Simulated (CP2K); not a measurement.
# C2H4SiZn (SMILES C=[C]1[SiH2][Zn]1), step by step, part 2 of 3

CP2K 2026.2. Earlier steps stand in the parts before.

## (3) A structure relaxation at PM6 (run 2)

File molecule.xyz:

```xyz
8

C     -0.896600     1.180400    -0.050400
C      0.056800     0.367200    -0.214300
Si     0.789700    -1.269600     0.114900
Zn     1.844100     0.254900    -1.085000
H     -1.955132     0.915152    -0.344916
H     -0.798061     2.168640     0.429637
H      1.027400    -1.431000     1.583300
H     -0.020700    -2.316200    -0.384300
```

File gas.inp:

```
&FORCE_EVAL
  METHOD QS
  &DFT
    ! Quickstep
    &QS
      METHOD PM6
      EPS_DEFAULT 1.0E-10
      &SE
        &COULOMB
          CUTOFF [angstrom] 50
          RC_RANGE [angstrom] 0
        &END COULOMB
        &EXCHANGE
          CUTOFF [angstrom] 50
          RC_RANGE [angstrom] 0
        &END EXCHANGE
      &END SE
    &END QS
    &POISSON
      PERIODIC NONE
      POISSON_SOLVER ANALYTIC
    &END POISSON
    ! self-consistent field
    &SCF
      SCF_GUESS ATOMIC
      EPS_SCF 1.0E-07
      MAX_SCF 100
      ADDED_MOS 8
      &DIAGONALIZATION
        ALGORITHM STANDARD
      &END DIAGONALIZATION
      &MIXING
        METHOD DIRECT_P_MIXING
        ALPHA 0.4
      &END MIXING
      &SMEAR ON
        METHOD FERMI_DIRAC
        ELECTRONIC_TEMPERATURE [K] 300
      &END SMEAR
    &END SCF
    &PRINT
      &MOMENTS
        PERIODIC F
        REFERENCE COM
        MAX_MOMENT 1
      &END MOMENTS
      &MULLIKEN OFF
      &END MULLIKEN
      &HIRSHFELD OFF
      &END HIRSHFELD
    &END PRINT
  &END DFT
  ! atoms, cell and kinds
  &SUBSYS
    ! vacuum box
    &CELL
      ABC 15.8 16.5 14.7
      PERIODIC NONE
    &END CELL
    &TOPOLOGY
      COORD_FILE_NAME molecule.xyz
      COORD_FILE_FORMAT XYZ
      &CENTER_COORDINATES
      &END CENTER_COORDINATES
    &END TOPOLOGY
  &END SUBSYS
&END FORCE_EVAL

&MOTION
  &GEO_OPT
    OPTIMIZER LBFGS
    MAX_ITER 100
    MAX_FORCE 4.5E-04
    RMS_FORCE 3.0E-04
  &END GEO_OPT
  &PRINT
    &TRAJECTORY
      &EACH
        GEO_OPT 1
      &END EACH
    &END TRAJECTORY
    &FORCES ON
      &EACH
        GEO_OPT 1
      &END EACH
    &END FORCES
    &RESTART OFF
    &END RESTART
    &RESTART_HISTORY OFF
    &END RESTART_HISTORY
  &END PRINT
&END MOTION

&GLOBAL
  PROJECT gas
  RUN_TYPE GEO_OPT
  PRINT_LEVEL LOW
&END GLOBAL
```

Started as:

```console
$ OMP_NUM_THREADS=1 cp2k.psmp gas.inp > gas.out
```

The log of the run:

```text
CP2K| version string:                                       CP2K version 2026.2
 CP2K| Input file name                                                   gas.inp

 GLOBAL| Basis set file name                                           BASIS_SET
 GLOBAL| Potential file name                                           POTENTIAL
 GLOBAL| Coordinate file name                                       molecule.xyz
 GLOBAL| Method name                                                        CP2K
 GLOBAL| Project name                                                        gas
 GLOBAL| Run type                                                        GEO_OPT
 GLOBAL| FFT library                                                       FFTW3
 GLOBAL| Diagonalization library                                       ScaLAPACK
 GLOBAL| Global print level                                                  LOW
 GLOBAL| Total number of message passing processes                             1
 GLOBAL| Number of threads for this process                                    1
 GLOBAL| CPU model name                                                  UNKNOWN

 GENERATE|  Preliminary Number of Bonds generated:                             0
 GENERATE|  Achieved consistency in connectivity generation.

                                   2008 - 2015

 SEMIEMPIRICAL|                             Coulomb Integral cutoff/taper values
 SEMIEMPIRICAL| Cutoff [a.u.]                                             94.486
 SEMIEMPIRICAL| Taper  [a.u.]                                             94.486
 SEMIEMPIRICAL| Range  [a.u.]                                              0.000

 SEMIEMPIRICAL|                            Exchange Integral cutoff/taper values
 SEMIEMPIRICAL| Cutoff [a.u.]                                             94.486
 SEMIEMPIRICAL| Taper  [a.u.]                                             94.486
 SEMIEMPIRICAL| Range  [a.u.]                                              0.000

 TOTAL NUMBERS AND MAXIMUM NUMBERS

  Total number of            - Atomic kinds:                                   4
                             - Atoms:                                          8
                             - Shell sets:                                    13
                             - Shells:                                        13
                             - Primitive Cartesian functions:                 78
                             - Cartesian basis functions:                     26
                             - Spherical basis functions:                     25

  Maximum angular momentum of the orbital basis functions:                     2

 SCF PARAMETERS         Density guess:                                    ATOMIC
                        --------------------------------------------------------
                        max_scf:                                             100
                        max_scf_history:                                       0
                        max_diis:                                              4
                        --------------------------------------------------------
                        eps_scf:                                        1.00E-07
                        eps_scf_history:                                0.00E+00
                        eps_diis:                                       1.00E-01
                        eps_eigval:                                     1.00E-05
                        --------------------------------------------------------
                        level_shift [a.u.]:                             0.000000
                        added MOs                                         8    0
                        --------------------------------------------------------
                        Mixing method:                           DIRECT_P_MIXING
                        --------------------------------------------------------
                        Smear method:                                FERMI_DIRAC
                        Electronic temperature [K]:                        300.0
                        Electronic temperature [a.u.]:                  9.50E-04
                        Accuracy threshold:                             1.00E-10
                        --------------------------------------------------------
                        No outer SCF

 *******************************************************************************
 ***                     STARTING GEOMETRY OPTIMIZATION                      ***
 ***                                 L-BFGS                                  ***
 *******************************************************************************

 L-BFGS| RUNNING THE L-BFGS-B CODE
 L-BFGS| Machine precision = 2.220D-16

 L-BFGS| N =           24    M =            5
 L-BFGS| This problem is unconstrained.

 L-BFGS| At X0         0 variables are exactly at the bounds

 --------------------------
 OPTIMIZATION STEP:      1
 --------------------------

 Extrapolation method: initial_guess

 Number of electrons:                                                         18
 Number of occupied orbitals:                                                  9
 Number of molecular orbitals:                                                17

 Number of orbital functions:                                                 25
 Number of independent orbital functions:                                     25

 SCF WAVEFUNCTION OPTIMIZATION

[... 41 lines left out ...]
  Total energy [eV]:                                         -395.97243110834313
[... 68 lines left out ...]
 SE_DIPOLE| Moment [a.u.]          -0.27283798       0.16918967       0.10203907
[... 70 lines left out ...]
 OPT| Total energy [hartree]                                      -14.5730193821
[... 74 lines left out ...]
  Total energy [eV]:                                         -396.88537354991661
[... 34 lines left out ...]
 OPT| Convergence limit for RMS gradient                            0.0003000000
[... 77 lines left out ...]
 OPT| Convergence limit for maximum step size                       0.0030000000
[... 68 lines left out ...]
  Heat of formation [kcal/mol]:                                86.55455124378176
[... 32 lines left out ...]
 OPT| RMS gradient is converged                                               NO
[... 74 lines left out ...]
 OPT| Maximum step size is converged                                          NO
[... 70 lines left out ...]
 SE_DIPOLE| Dipole type                                             non-periodic
[... 49 lines left out ...]
  Step     Update method      Time    Convergence         Total energy    Change
[... 62 lines left out ...]
 OPT| Convergence limit for RMS step size                           0.0015000000
[... 67 lines left out ...]
 SE_DIPOLE| Moment [a.u.]          -1.48006100      -0.19865653       1.12794952
[... 77 lines left out ...]
  *** SCF run converged in    26 steps ***
[... 36 lines left out ...]
 OPT| RMS step size is converged                                              NO
[... 65 lines left out ...]
 SE_DIPOLE| Moment [Debye]         -4.05040385      -0.74067337       2.98662557
[... 77 lines left out ...]
  Electronic entropic energy:                                  -0.00000000000000
[... 33 lines left out ...]
 OPT| Convergence limit for maximum gradient                        0.0004500000
[... 67 lines left out ...]
 SE_DIPOLE| Derivative [a.u.]       0.00000000       0.00000000       0.00000000
[... 77 lines left out ...]
  Fermi energy:                                                -0.09242364223570
[... 33 lines left out ...]
 OPT| Maximum gradient is converged                                           NO
[... 71 lines left out ...]
 SE_DIPOLE| Dipole type                                             non-periodic
[... 58 lines left out ...]
 SE_DIPOLE| Derivative [a.u.]       0.00000000       0.00000000       0.00000000
[... 75 lines left out ...]
  Fermi energy:                                                -0.10119166948942
[... 33 lines left out ...]
 OPT| Maximum gradient is converged                                           NO
[... 78 lines left out ...]
 OPT| Total energy [hartree]                                      -14.6282233198
[... 67 lines left out ...]
  Total energy [eV]:                                         -398.05441015545011
[... 34 lines left out ...]
 OPT| Convergence limit for RMS gradient                            0.0003000000
[... 72 lines left out ...]
 OPT| Convergence limit for maximum step size                       0.0030000000
[... 65 lines left out ...]
  Heat of formation [kcal/mol]:                                70.31365080847783
[... 32 lines left out ...]
 OPT| RMS gradient is converged                                               NO
[... 79 lines left out ...]
 OPT| Maximum step size is converged                                          NO
[... 68 lines left out ...]
 SE_DIPOLE| Dipole type                                             non-periodic
[... 49 lines left out ...]
  Step     Update method      Time    Convergence         Total energy    Change
[... 56 lines left out ...]
 OPT| Convergence limit for RMS step size                           0.0015000000
[... 70 lines left out ...]
 SE_DIPOLE| Moment [a.u.]          -2.32224592       0.04278586       1.34737692
[... 69 lines left out ...]
  *** SCF run converged in    18 steps ***
[... 36 lines left out ...]
 OPT| RMS step size is converged                                              NO
[... 69 lines left out ...]
 SE_DIPOLE| Moment [Debye]         -5.91550627       0.10834790       3.43415254
[... 74 lines left out ...]
  Electronic entropic energy:                                  -0.00000000000000
[... 33 lines left out ...]
 OPT| Convergence limit for maximum gradient                        0.0004500000
[... 60 lines left out ...]
 SE_DIPOLE| Derivative [a.u.]       0.00000000       0.00000000       0.00000000
[... 1 line left out ...]
 ENERGY| Total FORCE_EVAL ( QS ) energy [hartree]            -14.628259545281058

 L-BFGS| At iterate   74    f= -1.46283D+01    |proj g|=  2.74922D-04

 OPT| **************************************************************************
 OPT| Step number                                                             74
 OPT| Optimization method                                                  LBFGS
 OPT| Total energy [hartree]                                      -14.6282595453
 OPT| Effective energy change [hartree]                            -0.0000010577
 OPT| Decrease in energy                                                     YES
 OPT| Used time [s]                                                        0.037
 OPT|
 OPT| Maximum step size                                             0.0014462782
 OPT| Convergence limit for maximum step size                       0.0030000000
 OPT| Maximum step size is converged                                         YES
 OPT|
 OPT| RMS step size                                                 0.0007660094
 OPT| Convergence limit for RMS step size                           0.0015000000
 OPT| RMS step size is converged                                             YES
 OPT|
 OPT| Maximum gradient                                              0.0002749221
 OPT| Convergence limit for maximum gradient                        0.0004500000
 OPT| Maximum gradient is converged                                          YES
 OPT|
 OPT| RMS gradient                                                  0.0001049150
 OPT| Convergence limit for RMS gradient                            0.0003000000
 OPT| RMS gradient is converged                                              YES
 OPT| **************************************************************************
 OPT| Estimated peak process memory after this step [MiB]                    139

 *******************************************************************************
 ***                    GEOMETRY OPTIMIZATION COMPLETED                      ***
 *******************************************************************************

 write_final_structure: Optimization converged, writing XYZ file gladly:
  gas-FINAL-1_74.xyz

 write_final_structure: Optimization converged, writing CIF file gladly:
  gas-FINAL-1_74.cif

 write_final_structure: Done!

                    Reevaluating energy at the minimum

 Extrapolation method: ASPC

 Number of electrons:                                                         18
 Number of occupied orbitals:                                                  9
 Number of molecular orbitals:                                                17

 Number of orbital functions:                                                 25
 Number of independent orbital functions:                                     25

 SCF WAVEFUNCTION OPTIMIZATION

  Step     Update method      Time    Convergence         Total energy    Change
  ------------------------------------------------------------------------------
     1 P_Mix/Diag. 0.40E+00    0.0     0.00068748       -14.6282569806 -1.46E+01
     2 P_Mix/Diag. 0.40E+00    0.0     0.00053487       -14.6282576752 -6.95E-07
     3 DIIS/Diag.  0.70E-04    0.0     0.00073905       -14.6282582176 -5.42E-07
     4 DIIS/Diag.  0.30E-04    0.0     0.00005712       -14.6282595260 -1.31E-06
     5 DIIS/Diag.  0.47E-04    0.0     0.00003695       -14.6282595077  1.83E-08
     6 DIIS/Diag.  0.38E-04    0.0     0.00018309       -14.6282595195 -1.18E-08
     7 DIIS/Diag.  0.27E-05    0.0     0.00001849       -14.6282595446 -2.51E-08
     8 DIIS/Diag.  0.15E-05    0.0     0.00002520       -14.6282595450 -4.25E-10
     9 DIIS/Diag.  0.43E-06    0.0     0.00000278       -14.6282595453 -2.72E-10
    10 DIIS/Diag.  0.19E-06    0.0     0.00000114       -14.6282595453 -1.08E-11
    11 DIIS/Diag.  0.12E-06    0.0     0.00000115       -14.6282595453 -1.83E-12
    12 DIIS/Diag.  0.77E-07    0.0     0.00000039       -14.6282595453 -9.45E-13
    13 DIIS/Diag.  0.55E-07    0.0     0.00000060       -14.6282595453 -1.60E-13
    14 DIIS/Diag.  0.78E-07    0.0     0.00000040       -14.6282595453  3.23E-13
    15 DIIS/Diag.  0.62E-07    0.0     0.00000025       -14.6282595453 -2.34E-13
    16 DIIS/Diag.  0.51E-07    0.0     0.00000008       -14.6282595453 -1.21E-13

  *** SCF run converged in    16 steps ***

  Core-core repulsion energy [eV]:                            738.27359632584410
  Core Hamiltonian energy [eV]:                              -618.15359640654890
  Two-electron integral energy [eV]:                        -1036.35037111856536
  Electronic energy [eV]:                                   -1136.32878196583147
  Electronic entropic energy:                                  -0.00000000000000
  Fermi energy:                                                -0.10125770611161

  Total energy [eV]:                                         -398.05518563998754

  Atomic reference energy [eV]:                               401.10386130112568
  Heat of formation [kcal/mol]:                                70.30413647780567

 SE_DIPOLE| Dipole type                                             non-periodic
 SE_DIPOLE| Moment [a.u.]          -2.32862677       0.04719576       1.34862715
 SE_DIPOLE| Moment [Debye]         -5.91877832       0.11995966       3.42786797
 SE_DIPOLE| Derivative [a.u.]       0.00000000       0.00000000       0.00000000

 ENERGY| Total FORCE_EVAL ( QS ) energy [hartree]            -14.628259545281463

 MEMORY| Estimated peak process memory [MiB]                                 139

 -------------------------------------------------------------------------------
 -                                                                             -
 -                                T I M I N G                                  -
 -                                                                             -
 -------------------------------------------------------------------------------
 SUBROUTINE                       CALLS  ASD         SELF TIME        TOTAL TIME
                                MAXIMUM       AVERAGE  MAXIMUM  AVERAGE  MAXIMUM
 CP2K                                 1  1.0    0.003    0.003    3.791    3.791
 cp_geo_opt                           1  2.0    0.000    0.000    3.780    3.780
 geoopt_lbfgs                         1  3.0    0.002    0.002    3.780    3.780
 cp_opt_gopt_step                    74  4.0    0.013    0.013    3.745    3.745
 cp_eval_at                          82  5.0    0.012    0.012    3.744    3.744
 qs_forces                           81  6.0    0.007    0.007    3.699    3.699
 qs_energies                         82  7.0    0.003    0.003    3.524    3.524
 scf_env_do_scf                      82  8.0    0.003    0.003    3.293    3.293
 scf_env_do_scf_inner_loop         1812  9.0    0.086    0.086    3.288    3.288
 qs_scf_new_mos                    1812 10.0    0.014    0.014    2.262    2.262
 calculate_dm_sparse               1893 11.0    0.009    0.009    1.451    1.451
 cp_dbcsr_plus_fm_fm_t             1893 12.0    0.019    0.019    1.438    1.438
 dbcsr_multiply_generic            1893 13.0    0.060    0.060    1.085    1.085
 rebuild_ks_matrix                 1893 10.9    0.003    0.003    0.818    0.818
 build_se_fock_matrix              1893 11.9    0.017    0.017    0.815    0.815
 -------------------------------------------------------------------------------

 -------------------------------------------------------------------------------
```

Wall time 4.2 s (1 thread of Arm Neoverse N1, shared host); peak memory 0.14 GiB.

Steps, from the record of the run:

```csv
step,energy from the first frame kept (eV),largest force (eV/Å)
1,0.0000,4.2777
4,-0.7985,0.8420
7,-1.0824,0.8789
10,-1.2322,1.4278
13,-1.3757,1.5382
16,-1.4421,0.5892
19,-1.4657,0.2216
22,-1.4748,0.1960
25,-1.4853,0.6536
28,-1.4946,0.1184
31,-1.4976,0.0983
34,-1.4982,0.0898
37,-1.4985,0.0507
40,-1.4989,0.0315
43,-1.4991,0.0757
46,-1.4993,0.0335
49,-1.4997,0.0420
52,-1.5001,0.0781
55,-1.5004,0.1190
58,-1.5010,0.0334
61,-1.5017,0.0861
64,-1.5024,0.0401
67,-1.5029,0.0389
70,-1.5030,0.0156
73,-1.5031,0.0326
75,-1.5032,0.0173
```

After the run. Bond lengths: C1–C2 1.308 Å, C2–Si3 1.660 Å, Si3–Zn4 2.653 Å, C1–H5 1.086 Å, C1–H6 1.086 Å, Si3–H7 1.472 Å, Si3–H8 1.470 Å. Angles: C1–C2–Si3 176.3°, C2–Si3–Zn4 97.5°, C2–C1–H5 123.8°, C2–C1–H6 123.4°, C2–Si3–H7 120.3°, C2–Si3–H8 124.7°, Zn4–Si3–H7 102.1°, Zn4–Si3–H8 100.0°, H5–C1–H6 112.8°, H7–Si3–H8 106.5°.

(Continued in part 3 of 3.)
